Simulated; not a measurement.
# C3H7FSi: vertical spin-state energies from a Python script

Which spin state of C3H7FSi lies lowest at this geometry? The task is vertical spin-state energies, for C3H7FSi.

All numbers are computed with the Python package of the program. Level of theory: MP2/def2-SVP.

**1. The structure**

Bond lengths: C1–C2 1.308 Å, C2–C3 1.476 Å, C2–Si4 1.808 Å, Si4–F5 1.644 Å, C1–H6 1.156 Å, C1–H7 1.096 Å, C3–H8 1.062 Å, C3–H9 1.079 Å, C3–H10 1.134 Å, Si4–H11 1.445 Å, Si4–H12 1.532 Å. Angles (14 of 18 angles, heavy atoms first): C1–C2–C3 120.3°, C1–C2–Si4 125.3°, C3–C2–Si4 114.3°, C2–Si4–F5 109.3°, C2–C1–H6 121.4°, C2–C1–H7 126.0°, C2–C3–H8 114.7°, C2–C3–H9 114.3°, C2–C3–H10 112.9°, C2–Si4–H11 114.4°, C2–Si4–H12 109.5°, F5–Si4–H11 108.7°, F5–Si4–H12 106.3°, H6–C1–H7 112.4°.

No structure file is read: the coordinates are typed or built in the script.

**2. Script**

The input, spin_c3h7fsi.py:

```python
"""Gap between spin states of C3H7FSi at one geometry."""

import dft as az

BASIS_SET = "def2-SVP"
METHOD = "mp2"

geometry_ang = [
    ("C", [0.2751, 1.5372, -0.2692]),
    ("C", [0.11, 0.2708, 0.0115]),
    ("C", [1.0179, -0.407, 0.9571]),
    ("Si", [-1.1305, -0.8118, -0.7352]),
    ("F", [-2.0928, 0.071, -1.7342]),
    ("H", [-0.4487, 2.0966, -0.9752]),
    ("H", [1.0287, 2.2017, 0.1684]),
    ("H", [0.5439, -0.8056, 1.8198]),
    ("H", [1.6011, -1.2027, 0.5189]),
    ("H", [1.7996, 0.2888, 1.3937]),
    ("H", [-0.5826, -1.9221, -1.4806]),
    ("H", [-2.0448, -1.3721, 0.359]),
]
geometry = az.Crystal.molecule()
for symbol, xyz in geometry_ang:
    geometry = geometry.atom(symbol, xyz)

model = (
    geometry.calculation()
    .basis(gaussian=BASIS_SET)
    .correlation(METHOD)
)
found = {}
for unpaired in [0, 2]:
    report = model.spin("collinear", total=unpaired).run().report
    s = unpaired / 2
    found[unpaired] = report["free_energy_ev"]
    print(f"2S+1 = {unpaired + 1}: E = {found[unpaired]:.5f} eV, <S^2> = {abs(report['mean_field']['state']['spin_squared']):.3f} (pure state {s * (s + 1):.2f})")
lowest = min(found, key=found.get)
for unpaired, e in found.items():
    print(f"multiplicity {unpaired + 1}: {23.060548 * (e - found[lowest]):.1f} kcal/mol above the lowest")
```

**3. The calls as engine input**

The engine receives this input (first run):

```yaml
crystal:
  periodic: [false, false, false]
  atoms:
    - { symbol: C, position_ang: [0.2751, 1.5372, -0.2692] }
    - { symbol: C, position_ang: [0.11, 0.2708, 0.0115] }
    - { symbol: C, position_ang: [1.0179, -0.407, 0.9571] }
    - { symbol: Si, position_ang: [-1.1305, -0.8118, -0.7352] }
    - { symbol: F, position_ang: [-2.0928, 0.071, -1.7342] }
    - { symbol: H, position_ang: [-0.4487, 2.0966, -0.9752] }
    - { symbol: H, position_ang: [1.0287, 2.2017, 0.1684] }
    - { symbol: H, position_ang: [0.5439, -0.8056, 1.8198] }
    - { symbol: H, position_ang: [1.6011, -1.2027, 0.5189] }
    - { symbol: H, position_ang: [1.7996, 0.2888, 1.3937] }
    - { symbol: H, position_ang: [-0.5826, -1.9221, -1.4806] }
    - { symbol: H, position_ang: [-2.0448, -1.3721, 0.359] }
basis:
  gaussian:
    orbitals: def2-SVP
magnetization:
  spin_polarized: true
  initial_magnetization: 0.0
correlation:
  method: mp2
```

**4. Running it**

Launch:

```
$ python spin_c3h7fsi.py
```

What it wrote:

```text
2S+1 = 1: E = -13782.99017 eV, <S^2> = 0.000 (pure state 0.00)
2S+1 = 3: E = -13778.24229 eV, <S^2> = 2.020 (pure state 2.00)
multiplicity 1: 0.0 kcal/mol above the lowest
multiplicity 3: 109.5 kcal/mol above the lowest
```

Run time: 7.6 s. Hardware: 1 thread of Arm Neoverse V2, shared host; peak memory 0.32 GiB.

**5. Inputs of later runs**

The engine's inputs for the other runs:

Run 2, against run 1:

```diff
@@ -21 +21 @@
-  initial_magnetization: 0.0
+  initial_magnetization: 2.0
```

Lines on the test bed's own set-up are left out of the output.

**6. The engine's runs**

One row for each of the 2 runs:

```
run  2S+1  energy from run 1 (eV)  <S²>  iterations in all  CPU time (s)
  1     1                  0.0000  0.00                 23           4.3
  2     3                  4.7479  2.02                 13             3
```

**7. What came out**

```
        quantity             value
   runs compared                 2
          lowest  run 1 (2S+1 = 1)
next above it by          4.748 eV
```

In order: multiplicity 1 (+0.00 eV) and multiplicity 3 (+4.75 eV), all at the one geometry. The geometry is a force-field or estimated start, not a minimum of this method, and the basis set is short of its limit. All parts are taken at fixed geometry, without zero-point energy.
